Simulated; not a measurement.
This session for a rigid scan of one bond length of C₂H₄FIn, SMILES [F][In]1[CH2][CH2]1 with the program, Python API holds a mistake.

Run as a notebook:

```python
import dft as az
import numpy as np
```

```python
c2h4fin = (
    az.Crystal.molecule()
    .atom('F', (-0.6415, -0.4951, 2.2393))
    .atom('In', (0.5666, -0.8726, 1.1905))
    .atom('C', (0.0549, 0.6325, 0.0992))
    .atom('C', (0.1542, -0.539, -0.842))
    .atom('H', (1.1204, 1.025, 0.185))
    .atom('H', (-0.5911, 1.4426, -0.2617))
    .atom('H', (0.2908, -0.2017, -1.8735))
    .atom('H', (-0.8622, -1.0488, -0.7924))
)
```

```python
symbols = [site.symbol for site in c2h4fin.cartesian_sites]
start = np.array([site.position_ang for site in c2h4fin.cartesian_sites])
axis = (start[6] - start[3]) / np.linalg.norm(start[6] - start[3])
moving = [6]
lengths, energies = [0.963, 1.006, 1.05, 1.094, 1.138, 1.181, 1.225, 1.291], []
for length in lengths:
    xyz = start.copy()
    xyz[moving] += (length - np.linalg.norm(start[6] - start[3])) * axis
    point = az.Crystal.molecule()
    for symbol, place in zip(symbols, xyz):
        point = point.atom(symbol, place.tolist())
    calculation = point.basis(gaussian='def2-SVP').functional('pbe0')
    report = calculation.run(threads=1).report
    energies.append(report['free_energy_ev'])
    print(f'r = {length:6.3f} A  E = {energies[-1]:.5f} eV  <S^2> = {abs(report["mean_field"]["state"]["spin_squared"]):.3f}')
```

    Traceback (most recent call last):
      File "<cell 3>", line 12, in <module>
        calculation = point.basis(gaussian='def2-SVP').functional('pbe0')
                      ^^^^^^^^^^^
    AttributeError: 'Crystal' object has no attribute 'basis'

Why does it end like this?

The fault: settings are called on the crystal, without .calculation(). Mended:

```diff
--- before
+++ after
@@
         point = point.atom(symbol, place.tolist())
-    calculation = point.basis(gaussian='def2-SVP').functional('pbe0')
+    calculation = point.calculation().basis(gaussian='def2-SVP').functional('pbe0')
     report = calculation.run(threads=1).report
```

Run as a notebook:

(earlier cells as before)

**Cell 3**
```python
symbols = [site.symbol for site in c2h4fin.cartesian_sites]
start = np.array([site.position_ang for site in c2h4fin.cartesian_sites])
axis = (start[6] - start[3]) / np.linalg.norm(start[6] - start[3])
moving = [6]
lengths, energies = [0.963, 1.006, 1.05, 1.094, 1.138, 1.181, 1.225, 1.291], []
for length in lengths:
    xyz = start.copy()
    xyz[moving] += (length - np.linalg.norm(start[6] - start[3])) * axis
    point = az.Crystal.molecule()
    for symbol, place in zip(symbols, xyz):
        point = point.atom(symbol, place.tolist())
    calculation = point.calculation().basis(gaussian='def2-SVP').functional('pbe0')
    report = calculation.run(threads=1).report
    energies.append(report['free_energy_ev'])
    print(f'r = {length:6.3f} A  E = {energies[-1]:.5f} eV  <S^2> = {abs(report["mean_field"]["state"]["spin_squared"]):.3f}')
```
Output:
```text
r =  0.963 A  E = -10013.18859 eV  <S^2> = 0.000
r =  1.006 A  E = -10013.43060 eV  <S^2> = 0.000
r =  1.050 A  E = -10013.56981 eV  <S^2> = 0.000
r =  1.094 A  E = -10013.62350 eV  <S^2> = 0.000
r =  1.138 A  E = -10013.61114 eV  <S^2> = 0.000
r =  1.181 A  E = -10013.55021 eV  <S^2> = 0.000
r =  1.225 A  E = -10013.45012 eV  <S^2> = 0.000
r =  1.291 A  E = -10013.24948 eV  <S^2> = 0.000
```

**Cell 4**
```python
# quartic fit about the minimum
fit = np.polynomial.Polynomial.fit(lengths, np.array(energies) - min(energies), 4).convert()
roots = [r.real for r in fit.deriv().roots() if abs(r.imag) < 1e-9 and fit.deriv(2)(r.real) > 0]
r_e = min(roots, key=lambda r: abs(r - lengths[int(np.argmin(energies))]))
print(f'minimum of the fit at {r_e:.4f} A, force constant {fit.deriv(2)(r_e):.2f} eV/A^2')
```
Output:
```text
minimum of the fit at 1.1061 A, force constant 31.65 eV/A^2
```

Reading the output:
- Total energies depend on the basis set; only differences at equal settings carry meaning.
- The rest of the molecule is held rigid at a force-field or estimated start geometry, and the basis set is modest; single-reference methods fail as a bond breaks.
- def2 sets replace the cores of elements past krypton by effective core potentials.
- The orbitals are restricted, so S² is zero by construction.
- The whole script took 26 s on 1 thread of Intel(R) Xeon(R) Processor @ 2.30GHz (shared host), peak memory 0.29 GiB.
